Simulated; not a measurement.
# H on a two-dimensional sheet of ZrS₂ of the 1T type: a line through a two-coordinate scan

Aim: follow the energy of H on a two-dimensional sheet of ZrS₂ of the 1T type (3 atoms of substrate and one adsorbate in a 1 × 1 cell) along one coordinate, height of H4 above the plane of S2, with the other held at position of H4 along the long diagonal of the hexagonal surface cell, from above S2 = 3.51 Å.

Method: DFT PBE+D3(BJ), scalar-relativistic, plane waves, PAW.

25 further runs of the same task are left out: 25 set aside as unsound or not needed. Runs told in other sessions of the task aren't counted.

## Step 1: The system as given

Symmetry: Cm, No. 8, monoclinic system. Conventional cell: a = 6.321 Å, b = 3.649 Å, c = 19.917 Å, α = 90.00°, β = 90.00°, γ = 90.00°. Zr (site symmetry m) has 1 H at 1.76 Å and 6 S at 2.56 Å in its first shell of neighbours. S (site symmetry m) has 2 H at 1.86 Å and 3 Zr at 2.56 Å in its first shell of neighbours. S (site symmetry m) has 3 Zr at 2.56 Å in its first shell of neighbours. 

Coordinates:

```xyz
4
Lattice="3.6492 0.0000 0.0000 -1.8246 3.1603 0.0000 0.0000 0.0000 19.9173" Properties=species:S:1:pos:R:3 pbc="T T T"
Zr    0.0000    0.0000    5.4587
S     0.0000    2.1069    6.9173
S     1.8246    1.0534    4.0000
H     3.0410    0.3511    7.0673
```

This is the geometry of the first run shown, built on a cell relaxed beforehand with the same method.

## Step 2: The scan

Atoms count from 1 in the order of the input.

H is moved along a line over the surface and along the normal, above a rigid substrate.

- position of H4 along the long diagonal of the hexagonal surface cell, from above S2: 9 values from 0.00 to 5.62 Å, periodic
- height of H4 above the plane of S2: 8 values from −0.30 to 3.11 Å

Nothing else is relaxed. Points are written as (first, second).

## Step 3: The run at (3.51 Å, 0.15 Å)

A dipole layer in the vacuum cancels the field that periodic copies would set up if the slab's two faces differ.

File input.yaml:

```yaml
crystal:
  lattice:
    - [3.6492442636, 0.0, 0.0]
    - [-1.8246221318, 3.1603382369, 0.0]
    - [0.0, 0.0, 19.9173085211]
  atoms:
    - { symbol: Zr, position: [0.0, 0.0, 0.2740658586] }
    - { symbol: S, position: [0.3333333333, 0.6666666667, 0.3473013692] }
    - { symbol: S, position: [0.6666666667, 0.3333333333, 0.2008303479] }
    - { symbol: H, position: [0.8888888889, 0.1111111111, 0.3548325073], spin: 1.0 }
basis:
  ecutwfc: 420
kpoints:
  mp_grid: { grid: [9, 9, 1] }
hamiltonian:
  xc: pbe
  pseudopotentials: { kind: paw, paw: { folder: soft_1 } }
  dispersion: d3bj
scf:
  occupations: { method: gaussian, width: 0.05 }
output:
  forces: true
  eigenvalues: true
  populations: true
magnetization:
  spin_polarized: true
efield:
  axis: 3
  dipole_correction: true
  ramp_width: 0.04
```

Run with:

```bash
dft run input.yaml --threads 1 --pin off --max-ram 3072MiB --backend cpu --events-out ev --progress --plain --runs-dir out
```

What it wrote (excerpt; [...] marks lines left out):

```text
Warning: RAYON_NUM_THREADS=1 ignored (pool sized by the plan → 1); use --threads N
[...]
Pseudopotentials: kind: paw
Pseudopotential: Zr, paw, valence charge 12, recommended cutoff 420 eV (normal), <dir>
Pseudopotential: S, paw, valence charge 6, recommended cutoff 420 eV (normal), <dir>
Pseudopotential: H, paw, valence charge 1, recommended cutoff 420 eV (normal), <dir>
Functional definition: PBE
[...]
Crystal: 4 atoms, lattice volume = 229.703 Å³
Basis set: ecut = 420 eV, 4399 PW (Γ), exchange–correlation on 50×50×270 points (8 copies of the dense FFT grid, shifted against one another)
Bands: 17, of which v1, the nominal top of the filled ones, is band 13 counted from 1 (12 counted from 0)
Symmetry: 2 space group operations
k-points: 25 of 81 (time reversal used)
[...]
Starting moments: Σ|m| = 1 μB on 1 of 4 sites
[...]
SCF iter   1: F=—  HF=-6007.822088 eV  |F-HF|=—  |Δ(HF+E_count)|=         —  Δρ=1.71e-2 (↑1.31e-2 ↓1.71e-2)  dr2=2.17e0  dr2_m=1.51e-1  M=0.380 μB ∫|m|=0.424 μB  β_m=0.30  ethr=3.10e-3  p=0.000 e·Å  D=1.41e-7 V/Å  ΔV_dip=-0.00 eV  dr2_dipole=3.96e-2  V_vac-E_F(+/−)=6.80/6.80 eV  [...]
spin=Collinear: LDOS preconditioning applied to the charge; magnetization (m = ρ↑ − ρ↓) channel mixes plain (no charge-response kernel on spin).
[...]
spin-set hold released at iteration 7 (site moments contracting): the magnetisation degrees of freedom join the quasi-Newton model from the next iteration; the mixer history was flushed
[...]
WARN: the starting moments were not kept: the SCF closed with an absolute magnetisation of 6.9e-5 μB, where they sum to 1 μB in size (1 site). That is at most 0.1 of that sum. Measured as dr2_m measures the in/out step, that magnetisation stands 5.4e-10 eV from none, at or under the [...]
this state was not tested for a lower state beside it, because the mixer in use, unlike msr1, does not test its closes by its own steps (another_mixer; see scf.mixing.algorithm and scf.lower_state_search)
SCF converged after 18 iterations
Magnetization: 0.0001 μB (12.5000 up, 12.5000 down)
Absolute magnetization: 0.0001 μB (∫|ρ↑−ρ↓|, with the PAW one-centre terms)
Spin contamination: 0.0000 ħ² per cell (⟨S²⟩ above its minimum at these occupations)
Per-site moments (μB) at R_I (Å): [(8.372971409595153e-6, 0.7240509165894798), (7.0043350947307544e-6, 0.7689614442184716), (5.22946572205524e-6, 1.0570522223625236), (8.784705545850799e-6, 0.7240509165894798)]
Free energy (F): -6007.850027 eV
[...]
E sigma→0 (E₀):  -6007.847922 eV
Entropy (-TS):   -0.004210 eV (-1.053 meV/atom)
Fermi energy:    -1.260725 eV
Dipole field:    D = 0.037728 V/Å  (p = 0.047892 e·Å, saw-weighted, corrected)
Work function:   Φ+ = 4.8923 eV   Φ− = 5.6437 eV
Levels:          The Fermi level and band energies are counted from a zero that moves with the ramp; work functions are not
[...]
--- Forces (eV/Å), atoms counted from 1 ---
  atom   1  Zr     0.61022522    -0.35231370    -2.95279695
  atom   2  S      0.13770634    -0.07950479     1.44705448
  atom   3  S      0.20998923    -0.12123734     0.04072566
  atom   4  H     -0.95791941     0.55305503     1.46501153
[...]
--- Band table (eV; the first three rows and the last of 50) ---
  k-point 0 ↑: bands = ["-50.5746", "-28.7722", "-28.5830", "-28.5319", "-15.4547", "-13.6598", "-6.6022", "-5.2914", "-5.0361", "-3.7096", "-2.9826", "-2.6350", "-2.3331", "-0.4066", "-0.1006", "1.8951", "2.9410"]
[...]
--- Löwdin populations: 4 sites ---
  site symbol       q [e]    m [muB]
     0     Zr     11.4046     0.0000
     1      S      6.1594     0.0000
     2      S      6.2929     0.0000
     3      H      0.9646     0.0000
  spilling = 0.007138 (of n_electrons = 25.000000)
```

It took 30 s on 1 thread of Intel Xeon Platinum 8488C (Sapphire Rapids), shared host; peak memory 0.54 GiB.

From the log: work function 4.89 eV (top face), 5.64 eV (bottom face); dipole along +c 0.048 e·Å per cell.

## Step 4: Grid point (3.51 Å, 0.61 Å)

input.yaml: that of step 3 with these lines changed.

```diff
@@ -9,3 +9,3 @@
     - { symbol: S, position: [0.6666666667, 0.3333333333, 0.2008303479] }
-    - { symbol: H, position: [0.8888888889, 0.1111111111, 0.3548325073], spin: 1.0 }
+    - { symbol: H, position: [0.8888888889, 0.1111111111, 0.3779279973], spin: 1.0 }
 basis:
```

Run with:

```bash
dft run input.yaml --threads 1 --pin off --max-ram 3072MiB --backend cpu --events-out ev --progress --plain --runs-dir out
```

What it wrote (excerpt; [...] marks lines left out):

```text
Warning: RAYON_NUM_THREADS=1 ignored (pool sized by the plan → 1); use --threads N
[...]
[... 5 set-up lines as earlier in the session ...]
[...]
Crystal: 4 atoms, lattice volume = 229.703 Å³
Basis set: ecut = 420 eV, 4399 PW (Γ), exchange–correlation on 50×50×270 points (8 copies of the dense FFT grid, shifted against one another)
Bands: 17, of which v1, the nominal top of the filled ones, is band 13 counted from 1 (12 counted from 0)
[... 1 set-up line as earlier in the session ...]
k-points: 25 of 81 (time reversal used)
[...]
Starting moments: Σ|m| = 1 μB on 1 of 4 sites
[...]
WARN: the starting moments were not kept: the SCF closed with an absolute magnetisation of 1.3e-4 μB, where they sum to 1 μB in size (1 site). That is at most 0.1 of that sum. Measured as dr2_m measures the in/out step, that magnetisation stands 1.8e-9 eV from none, at or under the [...]
Free energy (F): -6007.720545 eV
[...]
E sigma→0 (E₀):  -6007.718538 eV
Entropy (-TS):   -0.004013 eV (-1.003 meV/atom)
Fermi energy:    -0.959834 eV
Dipole field:    D = 0.058071 V/Å  (p = 0.073717 e·Å, saw-weighted, corrected)
Work function:   Φ+ = 4.3798 eV   Φ− = 5.5364 eV
Levels:          The Fermi level and band energies are counted from a zero that moves with the ramp; work functions are not
[...]
--- Forces (eV/Å), atoms counted from 1 ---
  atom   1  Zr     0.21656069    -0.12503137    -0.55683190
  atom   2  S     -0.22059083     0.12735817     1.91007166
  atom   3  S     -0.03198286     0.01846531    -0.05000174
  atom   4  H      0.03601326    -0.02079226    -1.30324298
[...]
--- Band table (eV; the first three rows and the last of 50) ---
  k-point 0 ↑: bands = ["-50.5261", "-28.6205", "-28.4951", "-28.4874", "-15.2396", "-13.5330", "-6.6876", "-5.0584", "-4.8276", "-3.6674", "-2.4842", "-2.2908", "-1.4974", "-0.2759", "0.0843", "1.0873", "2.9905"]
[...]
--- Löwdin populations: 4 sites ---
  site symbol       q [e]    m [muB]
     0     Zr     11.3979     0.0001
     1      S      6.1945     0.0000
     2      S      6.2878     0.0000
     3      H      0.9424     0.0000
  spilling = 0.007094 (of n_electrons = 25.000000)
```

Wall time 30 s (1 thread of Intel Xeon Platinum 8488C (Sapphire Rapids), shared host); peak memory 0.54 GiB.

This gives work function 4.38 eV (top face), 5.54 eV (bottom face); dipole along +c 0.074 e·Å per cell.

## Step 5: The run at (3.51 Å, 1.51 Å)

input.yaml: that of step 4 with these lines changed.

```diff
@@ -9,3 +9,3 @@
     - { symbol: S, position: [0.6666666667, 0.3333333333, 0.2008303479] }
-    - { symbol: H, position: [0.8888888889, 0.1111111111, 0.3779279973], spin: 1.0 }
+    - { symbol: H, position: [0.8888888889, 0.1111111111, 0.4231148256], spin: 1.0 }
 basis:
```

Run with:

```bash
dft run input.yaml --threads 1 --pin off --max-ram 3072MiB --backend cpu --events-out ev --progress --plain --runs-dir out
```

What it wrote (excerpt; [...] marks lines left out):

```text
[...]
this state was not tested for a lower state beside it, because the mixer in use, unlike msr1, does not test its closes by its own steps (another_mixer; see scf.mixing.algorithm and scf.lower_state_search)
SCF converged after 16 iterations
Magnetization: 1.0000 μB (13.0000 up, 12.0000 down)
Absolute magnetization: 1.0247 μB (∫|ρ↑−ρ↓|, with the PAW one-centre terms)
Spin contamination: 0.0071 ħ² per cell (⟨S²⟩ above its minimum at these occupations)
Per-site moments (μB) at R_I (Å): [(0.06122666190696847, 1.0570522218948593), (0.0602038552737858, 0.9876469274198795), (0.020698232111961038, 1.0570522223625236), (0.6351915864019758, 0.9876469274198795)]
Free energy (F): -6007.033010 eV
[...]
E sigma→0 (E₀):  -6007.033010 eV
Entropy (-TS):   -0.000001 eV (-0.000 meV/atom)
Fermi energy:    -1.535397 eV
Dipole field:    D = -0.007561 V/Å  (p = -0.009598 e·Å, saw-weighted, corrected)
Work function:   Φ+ = 5.7059 eV   Φ− = 5.5554 eV
Levels:          The Fermi level and band energies are counted from a zero that moves with the ramp; work functions are not
[...]
--- Forces (eV/Å), atoms counted from 1 ---
  atom   1  Zr     0.15766953    -0.09103055    -0.15573834
  atom   2  S     -0.08802074     0.05081880     0.12267911
  atom   3  S     -0.06157074     0.03554789     0.02855827
  atom   4  H     -0.00807348     0.00466123     0.00445862
[...]
--- Band table (eV; the first three rows and the last of 50) ---
  k-point 0 ↑: bands = ["-51.2537", "-29.3334", "-29.1699", "-29.1659", "-14.9879", "-13.8230", "-6.7287", "-5.1173", "-5.0779", "-4.3527", "-2.5322", "-2.4895", "-1.6757", "-0.7705", "-0.7408", "0.1923", "2.6978"]
[...]
--- Löwdin populations: 4 sites ---
  site symbol       q [e]    m [muB]
     0     Zr     11.2351     0.1115
     1      S      6.2819     0.0381
     2      S      6.3134     0.0285
     3      H      1.0234     0.8028
  spilling = 0.005847 (of n_electrons = 25.000000)
```

Wall time 23 s (1 thread of Intel Xeon Platinum 8488C (Sapphire Rapids), shared host); peak memory 0.52 GiB.

This gives gap on the mesh 0.27 eV (a mesh can miss band crossings, so it may be none); dipole along +c -0.010 e·Å per cell.

## Step 6: Point (3.51 Å, 1.91 Å)

input.yaml: that of step 5 with these lines changed.

```diff
@@ -9,3 +9,3 @@
     - { symbol: S, position: [0.6666666667, 0.3333333333, 0.2008303479] }
-    - { symbol: H, position: [0.8888888889, 0.1111111111, 0.4231148256], spin: 1.0 }
+    - { symbol: H, position: [0.8888888889, 0.1111111111, 0.4431978604], spin: 1.0 }
 basis:
```

Run with:

```bash
dft run input.yaml --threads 1 --pin off --max-ram 3072MiB --backend cpu --events-out ev --progress --plain --runs-dir out
```

What it wrote (excerpt; [...] marks lines left out):

```text
Warning: RAYON_NUM_THREADS=1 ignored (pool sized by the plan → 1); use --threads N
[...]
[... 5 set-up lines as earlier in the session ...]
[...]
Crystal: 4 atoms, lattice volume = 229.703 Å³
Basis set: ecut = 420 eV, 4399 PW (Γ), exchange–correlation on 50×50×270 points (8 copies of the dense FFT grid, shifted against one another)
Bands: 17, of which v1, the nominal top of the filled ones, is band 13 counted from 1 (12 counted from 0)
[... 1 set-up line as earlier in the session ...]
k-points: 25 of 81 (time reversal used)
[...]
Starting moments: Σ|m| = 1 μB on 1 of 4 sites
[...]
Fermi energy:    -1.758019 eV
Dipole field:    D = -0.008803 V/Å  (p = -0.011174 e·Å, saw-weighted, corrected)
Work function:   Φ+ = 5.9373 eV   Φ− = 5.7620 eV
Levels:          The Fermi level and band energies are counted from a zero that moves with the ramp; work functions are not
[...]
--- Forces (eV/Å), atoms counted from 1 ---
  atom   1  Zr     0.04240597    -0.02448310    -0.08209043
  atom   2  S     -0.01728314     0.00997843     0.01579085
  atom   3  S     -0.01434157     0.00828011     0.01838481
  atom   4  H     -0.01078008     0.00622388     0.04796216
[...]
--- Band table (eV; the first three rows and the last of 50) ---
  k-point 0 ↑: bands = ["-51.2617", "-29.3314", "-29.1724", "-29.1718", "-14.9013", "-13.7509", "-6.4940", "-5.0582", "-5.0471", "-4.3665", "-2.4555", "-2.4464", "-2.2618", "-0.7407", "-0.7387", "0.2413", "2.7653"]
[...]
--- Löwdin populations: 4 sites ---
  site symbol       q [e]    m [muB]
     0     Zr     11.2214     0.0494
     1      S      6.3068     0.0076
     2      S      6.3196     0.0150
     3      H      1.0130     0.9179
  spilling = 0.005566 (of n_electrons = 25.000000)
```

It took 21 s on 1 thread of Intel Xeon Platinum 8488C (Sapphire Rapids), shared host; peak memory 0.53 GiB.

From the log: gap on the mesh 0.86 eV; ionisation potential 6.37 eV (top face), 6.19 eV (bottom face); electron affinity 5.51 eV (top face), 5.33 eV (bottom face); dipole along +c -0.011 e·Å per cell.

(Part 1 of 2 ends here.)
